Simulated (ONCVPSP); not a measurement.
# An ONCV potential for Co, from input to tests

Aim: build the potential from the settings below, then test how well it stands in for the atom: other configurations, scattering, ghost states and the plane-wave cutoff that it needs.

Program: ONCVPSP 4.0.1.1 (patched build). Reference atom: PBE, scalar-relativistic, spherical and spin-unpolarised. All values are calculated.

## Step 1: Starting point

Typed settings, in words:

```
element                 : cobalt (Co, Z = 27)
type                    : optimised norm-conserving Vanderbilt (ONCV)
frozen core             : [Ne]
valence charge          : 17
reference configuration : 3s2 3p6 3d7 4s2
partial waves           : 3s+4s: rc 1.20 bohr, ncon 4, nbas 9, qcut 7.9 1/bohr, 2 projectors; 3p: rc 1.15 bohr, ncon 4, nbas 7, qcut 10.6 1/bohr, 2 projectors, debl 0.6 Ha; 3d: rc 1.40 bohr, ncon 4, nbas 9, qcut 9.5 1/bohr, 1 projector
local potential         : polynomial inside 0.75 bohr (lpopt 5, dvloc0 0 Ha)
core correction         : Teter function, fcfact 1.75, rcfact 1.5
```

## Step 2: Generation

Co.dat

```
# ATOM AND REFERENCE CONFIGURATION
# atsym  z   nc   nv     iexc    psfile
  Co 27.00    3    4        4      upf
#
#   n    l    f
    1    0    2.00
    2    0    2.00
    2    1    6.00
    3    0    2.00
    3    1    6.00
    3    2    7.00
    4    0    2.00
#
# PSEUDOPOTENTIAL AND OPTIMIZATION
# lmax
    2
#
#   l,   rc,      ep,       ncon, nbas, qcut
    0    1.20    0.00    4    9    7.90
    1    1.15    0.00    4    7   10.60
    2    1.40    0.00    4    9    9.50
#
# LOCAL POTENTIAL
# lloc, lpopt,  rc(5),   dvloc0
    4    5    0.75    0.00
#
# VANDERBILT-KLEINMAN-BYLANDER PROJECTORs
# l, nproj, debl
    0    2    1.50
    1    2    0.60
    2    1    2.00
#
# MODEL CORE CHARGE
# icmod, fcfact, rcfact
    3    1.75    1.50
#
# LOG DERIVATIVE ANALYSIS
# epsh1, epsh2, depsh
   -5.00    5.00    0.04
#
# OUTPUT GRID
# rlmax, drl
    6.00    0.01
#
# TEST CONFIGURATIONS
# ncnf
    4
# nvcnf
#   n    l    f
    4
    3    0    2.00
    3    1    6.00
    3    2    7.00
    4    0    1.00
#
    4
    3    0    2.00
    3    1    6.00
    3    2    7.00
    4    0    0.00
#
    4
    3    0    2.00
    3    1    6.00
    3    2    6.00
    4    0    0.00
#
    4
    3    0    1.00
    3    1    6.00
    3    2    7.00
    4    0    2.00
#
```

Launch:

```sh
oncvpsp.x < Co.dat > Co.out
```

What the program wrote to Co.out (without the consistency checks and plot data):

```text
ONCVPSP  (Optimized Norm-Conservinng Vanderbilt PSeudopotential)
scalar-relativistic version 4.0.1.1, modified

#   n    l    f        energy (Ha)
    1    0    2.00    -2.7904129E+02
    2    0    2.00    -3.3037771E+01
    2    1    6.00    -2.8294827E+01
    3    0    2.00    -3.7633027E+00
    3    1    6.00    -2.4121014E+00
    3    2    7.00    -3.0149814E-01
    4    0    2.00    -2.0102196E-01

Reference configufation results
  iterations    28
  all-electron total energy (Ha)   -1.39314596D+03

Begin loop to  construct optimized pseudo wave functions
and semi-local pseudopoentials for all angular momenta

Calculating optimized projector #   1

 for l=   0

    Fraction of norm inside rc  0.919168
    Optimizing pswf for qcut=   7.91 a_B^-1,  ecut=  31.31 Ha
    Residual kinetic energy error=  2.11D-04 Ha

    Energy error per electron        Cutoff
         Ha          eV             Ha
         0.01000     0.27211       12.00
         0.00100     0.02721       25.85
         0.00010     0.00272       62.01
         0.00001     0.00027      163.15

Calculating optimized projector #   2

 for l=   0

    Fraction of norm inside rc  0.032659
    Optimizing pswf for qcut=   7.91 a_B^-1,  ecut=  31.31 Ha
    Residual kinetic energy error=  8.39D-05 Ha

    Energy error per electron        Cutoff
         Ha          eV             Ha
         0.01000     0.27211        7.64
         0.00100     0.02721       21.83
         0.00010     0.00272       30.68
         0.00001     0.00027       82.58

WARNING wellstate: negative energy specified for n= 4 l=  1
WARNING scattering state with energy  0.25000000
WARNING will be used for the first projector

   Wellstate for l =  1  n =  4
     eigenvalue =   0.2500
     asymptotic potential =   0.7500
     half-point radius =  3.2017

Calculating optimized projector #   1

 for l=   1

    Fraction of norm inside rc  0.850945
    Optimizing pswf for qcut=  10.59 a_B^-1,  ecut=  56.13 Ha
    Residual kinetic energy error=  9.04D-07 Ha

    Energy error per electron        Cutoff
         Ha          eV             Ha
         0.01000     0.27211       29.66
         0.00100     0.02721       37.96
         0.00010     0.00272       45.05
         0.00001     0.00027       50.52

Calculating optimized projector #   2

 for l=   1

    Fraction of norm inside rc  0.047095
    Optimizing pswf for qcut=  10.59 a_B^-1,  ecut=  56.13 Ha
    Residual kinetic energy error=  3.20D-07 Ha

    Energy error per electron        Cutoff
         Ha          eV             Ha
         0.01000     0.27211       22.20
         0.00100     0.02721       31.41
         0.00010     0.00272       39.17
         0.00001     0.00027       45.66

Calculating optimized projector #   1

 for l=   2

    Fraction of norm inside rc  0.773130
    Optimizing pswf for qcut=   9.50 a_B^-1,  ecut=  45.16 Ha
    Residual kinetic energy error=  2.67D-04 Ha

    Energy error per electron        Cutoff
         Ha          eV             Ha
         0.01000     0.27211       35.75
         0.00100     0.02721       41.75
         0.00010     0.00272       79.05
         0.00001     0.00027      161.30

Construct Vanderbilt / Kleinmman-Bylander projectors

B matrix Hermiticity error, ll=   0
   1   2    3.5890E-04

  Orthonormal projector coefficients  1.7571E+01  2.8546E+00

B matrix Hermiticity error, ll=   1
   1   2    3.0774E-04

  Orthonormal projector coefficients  9.0161E+00  1.3033E+00

Model core correction analysis
  based on d2Exc/dn_idn_j

d2excae - all-electron derivatives

   -4.339375D-02   -4.017488D-02   -2.886895D-02   -1.929596D-03
   -4.017511D-02   -3.846471D-02   -2.849927D-02   -2.298839D-03
   -2.886939D-02   -2.849953D-02   -2.608453D-02   -6.826850D-03
   -1.929424D-03   -2.298500D-03   -6.825291D-03   -3.164991D-02

d2excps - pseudofunction derivatives with no core correction

   -5.246115D-02   -4.197983D-02   -2.861609D-02   -2.745814D-03
   -4.198151D-02   -4.017053D-02   -3.000847D-02   -2.488888D-03
   -2.861624D-02   -3.000865D-02   -2.764011D-02   -6.618888D-03
   -2.746219D-03   -2.488565D-03   -6.617326D-03   -3.169566D-02

rms 2nd derivative error    2.503068E-03

rmatch, rhocmatch    0.3991   46.0969

Teter function model core charge with specified parameters

d2excps - pseudofunction derivatives with core correction

   -4.220427D-02   -3.867882D-02   -2.788883D-02   -2.067129D-03
   -3.867885D-02   -3.786979D-02   -2.929408D-02   -2.287341D-03
   -2.788891D-02   -2.929419D-02   -2.743193D-02   -6.573600D-03
   -2.066956D-03   -2.287002D-03   -6.572036D-03   -3.165074D-02

rms 2nd derivative error    8.445711E-04

Pseudoatom total energy -143.119998

Diagnostic tests using Vanderbilt-Kleinman-Bylander pseudopotentials
  1 or more projectors used as specified by nproj input data

   l    rcore       rmatch      e in        delta e   norm test  slope test

   0   1.2068812   1.2435247  -3.7633027   0.0000020   1.0001938   1.0001876
   0   1.2068812   1.2435247  -0.2010220   0.0000066   1.0000579   1.0000489

   1   1.1504842   1.1854154  -2.4121014  -0.0000062   1.0001684   1.0001902
   1   1.1504842   1.1854154   0.2500000   0.0000378   1.0003743   1.0003743

   2   1.4015675   1.4441222  -0.3014981  -0.0000041   0.9999976   1.0000061

 Testing for bound ghosts
   n   l    E NL Schr. Eq   E Basis Diag.   E Cutoff

   1   0       -3.763301       -3.763295    240.36
   2   0       -0.201015        0.007224    240.36

   2   1       -2.412108       -2.411997    168.56

   3   2       -0.301502       -0.298296    175.46

 Testing for highly-localized positive-energy ghosts
       l    <radius>/rc     E Basis Diag.   E Cutoff

Test configuration 0

   n   l     f        eae           eps        diff
   1   0  2.0000 -279.04129361
   2   0  2.0000  -33.03777093
   2   1  6.0000  -28.29482653
   3   0  2.0000   -3.76330270   -3.76330068    2.02D-06
   3   1  6.0000   -2.41210144   -2.41210761   -6.17D-06
   3   2  7.0000   -0.30149814   -0.30150221   -4.07D-06
   4   0  2.0000   -0.20102196   -0.20101533    6.63D-06

    Total energies and differences
      AE_ref= -1.39314596D+03  AE_tst= -1.39314596D+03  dif=  0.00D+00
      PS_ref= -1.43119998D+02  PS_tst= -1.43119998D+02  dif= -1.14D-12
      PSP excitation error=  1.14D-12

Test configuration 1

   n   l     f        eae           eps        diff
   1   0  2.0000 -279.36759378
   2   0  2.0000  -33.35691557
   2   1  6.0000  -28.61456758
   3   0  2.0000   -4.08745788   -4.08801400   -5.56D-04
   3   1  6.0000   -2.73676600   -2.73694640   -1.80D-04
   3   2  7.0000   -0.62324404   -0.62368744   -4.43D-04
   4   0  1.0000   -0.46903058   -0.46891699    1.14D-04

    Total energies and differences
      AE_ref= -1.39314596D+03  AE_tst= -1.39281409D+03  dif=  3.32D-01
      PS_ref= -1.43119998D+02  PS_tst= -1.42788150D+02  dif=  3.32D-01
      PSP excitation error=  1.99D-05

Test configuration 2

   n   l     f        eae           eps        diff
   1   0  2.0000 -279.74961545
   2   0  2.0000  -33.72818336
   2   1  6.0000  -28.98672406
   3   0  2.0000   -4.46431717   -4.46619503   -1.88D-03
   3   1  6.0000   -3.11384592   -3.11467097   -8.25D-04
   3   2  7.0000   -0.99457889   -0.99585534   -1.28D-03

    Total energies and differences
      AE_ref= -1.39314596D+03  AE_tst= -1.39219723D+03  dif=  9.49D-01
      PS_ref= -1.43119998D+02  PS_tst= -1.42171420D+02  dif=  9.49D-01
      PSP excitation error=  1.46D-04

Test configuration 3

   n   l     f        eae           eps        diff
   1   0  2.0000 -280.48161099
   2   0  2.0000  -34.48219464
   2   1  6.0000  -29.73874515
   3   0  2.0000   -5.17238321   -5.17772694   -5.34D-03
   3   1  6.0000   -3.81319088   -3.81700615   -3.82D-03
   3   2  6.0000   -1.65982375   -1.65872911    1.09D-03

    Total energies and differences
      AE_ref= -1.39314596D+03  AE_tst= -1.39087905D+03  dif=  2.27D+00
      PS_ref= -1.43119998D+02  PS_tst= -1.40852505D+02  dif=  2.27D+00
      PSP excitation error= -5.82D-04

Test configuration 4

   n   l     f        eae           eps        diff
   1   0  2.0000 -279.82367258
   2   0  2.0000  -33.72602282
   2   1  6.0000  -28.99104359
   3   0  1.0000   -4.38331476   -4.41922744   -3.59D-02
   3   1  6.0000   -3.02415054   -3.04692746   -2.28D-02
   3   2  7.0000   -0.87496171   -0.87815407   -3.19D-03
   4   0  2.0000   -0.53787769   -0.53907195   -1.19D-03

    Total energies and differences
      AE_ref= -1.39314596D+03  AE_tst= -1.38908507D+03  dif=  4.06D+00
      PS_ref= -1.43119998D+02  PS_tst= -1.39041152D+02  dif=  4.08D+00
      PSP excitation error= -1.80D-02
```

It took 2.5 s on 1 thread of Intel Xeon 6975P-C, shared host.

The projector energies used in the p channel were -2.412, 0.250 Ha; the program set a typed value aside.

All-electron and pseudo partial waves u(r) = r·R(r), from the program's wave files:

| r (bohr) | 3p AE | 3p PS | 3s AE | 3s PS |
| --- | --- | --- | --- | --- |
| 0.070 | -0.4230 | 0.0359 | 0.0371 | 0.1824 |
| 0.140 | -0.6232 | 0.1384 | -0.5977 | 0.3612 |
| 0.210 | -0.4167 | 0.2928 | -0.6111 | 0.5321 |
| 0.280 | -0.0235 | 0.4787 | -0.2293 | 0.6900 |
| 0.350 | 0.3841 | 0.6723 | 0.2553 | 0.8302 |
| 0.420 | 0.7219 | 0.8515 | 0.6820 | 0.9489 |
| 0.490 | 0.9636 | 0.9985 | 0.9911 | 1.0423 |
| 0.560 | 1.1120 | 1.1026 | 1.1779 | 1.1074 |
| 0.630 | 1.1818 | 1.1596 | 1.2604 | 1.1414 |
| 0.700 | 1.1917 | 1.1719 | 1.2646 | 1.1440 |
| 0.770 | 1.1597 | 1.1469 | 1.2157 | 1.1179 |
| 0.840 | 1.1000 | 1.0933 | 1.1336 | 1.0674 |
| 0.910 | 1.0240 | 1.0213 | 1.0339 | 0.9972 |
| 0.980 | 0.9398 | 0.9389 | 0.9272 | 0.9117 |
| 1.050 | 0.8531 | 0.8528 | 0.8208 | 0.8166 |
| 1.120 | 0.7677 | 0.7676 | 0.7192 | 0.7187 |
| 1.190 | 0.6861 | 0.6860 | 0.6251 | 0.6250 |
| 1.260 | 0.6099 | 0.6097 | 0.5397 | 0.5396 |
| 1.330 | 0.5396 | 0.5395 | 0.4634 | 0.4633 |
| 1.400 | 0.4756 | 0.4755 | 0.3961 | 0.3961 |
| 1.470 | 0.4179 | 0.4179 | 0.3373 | 0.3373 |
| 1.540 | 0.3663 | 0.3662 | 0.2864 | 0.2863 |
| 1.610 | 0.3203 | 0.3202 | 0.2424 | 0.2423 |
| 1.680 | 0.2796 | 0.2795 | 0.2047 | 0.2047 |
| 1.750 | 0.2436 | 0.2436 | 0.1725 | 0.1725 |
| 1.820 | 0.2120 | 0.2120 | 0.1452 | 0.1451 |

Densities times 4π (e/bohr³); a dash where the program caps the true core:

| r (bohr) | pseudo valence | true core | model core |
| --- | --- | --- | --- |
| 0.070 | 16.11 | – | 77.25 |
| 0.210 | 26.69 | – | 54.41 |
| 0.350 | 40.8 | 99.87 | 26.31 |
| 0.490 | 48.37 | 10.6 | 8.201 |
| 0.630 | 44 | 1.036 | 1.419 |
| 0.770 | 31.5 | 0.09889 | 0.08677 |
| 0.910 | 18.78 | 0.009479 | 0.0001361 |
| 1.050 | 10.06 | 0.0009158 | 0.001202 |
| 1.190 | 5.34 | 8.953e-05 | 2.578e-06 |
| 1.330 | 3.04 | 8.851e-06 | 7.349e-05 |
| 1.470 | 1.854 | 9.034e-07 | 2.144e-06 |
| 1.610 | 1.198 | 1e-07 | 8e-06 |
| 1.750 | 0.8191 | 0 | 8.541e-07 |

## Step 3: The configuration tests of the same run

Energies count from the reference configuration 3s2 3p6 3d7 4s2; the error is all-electron less pseudo.

| valence configuration | charge | ΔE all-electron (eV) | error AE − PS (meV) |
| --- | --- | --- | --- |
| 3s2 3p6 3d7 4s1 | +1 | 9.031 | +0.5 |
| 3s2 3p6 3d7 4s0 | +2 | 25.816 | +4.0 |
| 3s2 3p6 3d6 4s0 | +3 | 61.686 | -16 |
| 3s1 3p6 3d7 4s2 | +1 | 110.501 | -490 |

## Step 4: Does it scatter like the atom?

Taken from the files of the generation run. The phase is arctan(r·R′/R) of the radial function R, unwrapped, with energies in Ha. A pole is an energy at which the radial function vanishes at the test radius. The pseudo phase is shifted by a multiple of π to meet the all-electron one at the reference energy. Levels narrower than the energy grid can be missing from the poles. The last column is the largest difference on the grid between −0.5 and +0.5 Ha.

| channel | radius (bohr) | reference (Ha) | poles AE | poles PS | window around the reference with phases within 0.05 rad (Ha) | largest difference near zero (rad) |
| --- | --- | --- | --- | --- | --- | --- |
| s | 1.22 | -0.20 | -2.81 | -2.81 | the whole range | 0.000 |
| p | 1.16 | -2.41 | -0.99 | -0.99 | the whole range | 0.000 |
| d | 1.42 | -0.30 | 0.41 | 0.44 | below 1.4 | 0.008 |

Phases (rad) along the scan:

| E (Ha) | d AE | d PS | s AE | s PS |
| --- | --- | --- | --- | --- |
| -4.96 | 1.282 | 1.283 | 0.166 | 0.165 |
| -4.48 | 1.261 | 1.263 | -0.647 | -0.647 |
| -4.00 | 1.236 | 1.238 | -1.160 | -1.160 |
| -3.52 | 1.203 | 1.206 | -1.397 | -1.397 |
| -3.04 | 1.159 | 1.163 | -1.526 | -1.526 |
| -2.56 | 1.095 | 1.101 | -1.610 | -1.610 |
| -2.08 | 0.994 | 1.003 | -1.674 | -1.674 |
| -1.60 | 0.803 | 0.817 | -1.728 | -1.728 |
| -1.12 | 0.344 | 0.364 | -1.778 | -1.778 |
| -0.64 | -0.629 | -0.623 | -1.829 | -1.829 |
| -0.16 | -1.269 | -1.268 | -1.884 | -1.884 |
| 0.32 | -1.535 | -1.528 | -1.948 | -1.948 |
| 0.80 | -1.691 | -1.672 | -2.027 | -2.028 |
| 1.28 | -1.820 | -1.782 | -2.132 | -2.132 |
| 1.76 | -1.963 | -1.888 | -2.277 | -2.279 |
| 2.24 | -2.164 | -2.013 | -2.489 | -2.492 |
| 2.72 | -2.507 | -2.185 | -2.797 | -2.805 |
| 3.20 | -3.094 | -2.453 | -3.193 | -3.208 |
| 3.68 | -3.711 | -2.878 | -3.584 | -3.603 |
| 4.16 | -4.082 | -3.408 | -3.883 | -3.901 |
| 4.64 | -4.283 | -3.833 | -4.086 | -4.103 |

## Step 5: Plane-wave cutoff and ghosts

From the same output: the cutoffs (Ha) at which the residual kinetic energy of the hardest occupied pseudo-wave falls to 1 and 0.1 mHa per electron are 42 Ha and 79 Ha.

The program's own ghost test: no bound ghost flagged; no localised positive-energy state flagged.

Cutoff (Ha) at which the first wave of each channel reaches a given error (Ha per electron):

| error | s | p | d |
| --- | --- | --- | --- |
| 1.0e-02 | 12.0 | 29.7 | 35.8 |
| 3.2e-03 | 21.9 | 33.8 | 38.8 |
| 1.0e-03 | 25.8 | 38.0 | 41.8 |
| 3.2e-04 | 29.8 | 41.7 | 44.7 |
| 1.0e-04 | 62.0 | 45.1 | 79.0 |
| 3.2e-05 | 144.4 | 48.0 | 146.5 |
| 1.0e-05 | 163.1 | 50.5 | 161.3 |

## Step 6: What came out

```
                                                quantity                          value
  cutoffs for 1 and 0.1 mHa per electron, occupied waves                42 Ha and 79 Ha
                                            bound ghosts                     none found
                                          GHOST(+) flags             none at low energy
                            largest test error (AE − PS)  -490 meV, for 3s1 3p6 3d7 4s2
largest phase difference near zero energy, channels read                      0.008 rad
 rms error of d²Exc/dn², without and with the model core              2.50 and 0.84 mHa
                 projector energies reset by the program            p: -2.412, 0.250 Ha
```

**Reading.** The worst unpolarised test, 3s1 3p6 3d7 4s2, is off by 490 meV on 110.5 eV; by total energies transferability rates as poor. That test lies far up in energy; among those under 40 eV, nearer to bonding, the largest error is 4.0 meV. The potential is hard: the looser tolerance needs 42 Ha. It is free of bound ghosts as far as tested. Near zero energy the phases of the channels with partial waves agree within 0.008 rad. These are tests on the free atom; a crystal test is still owed.
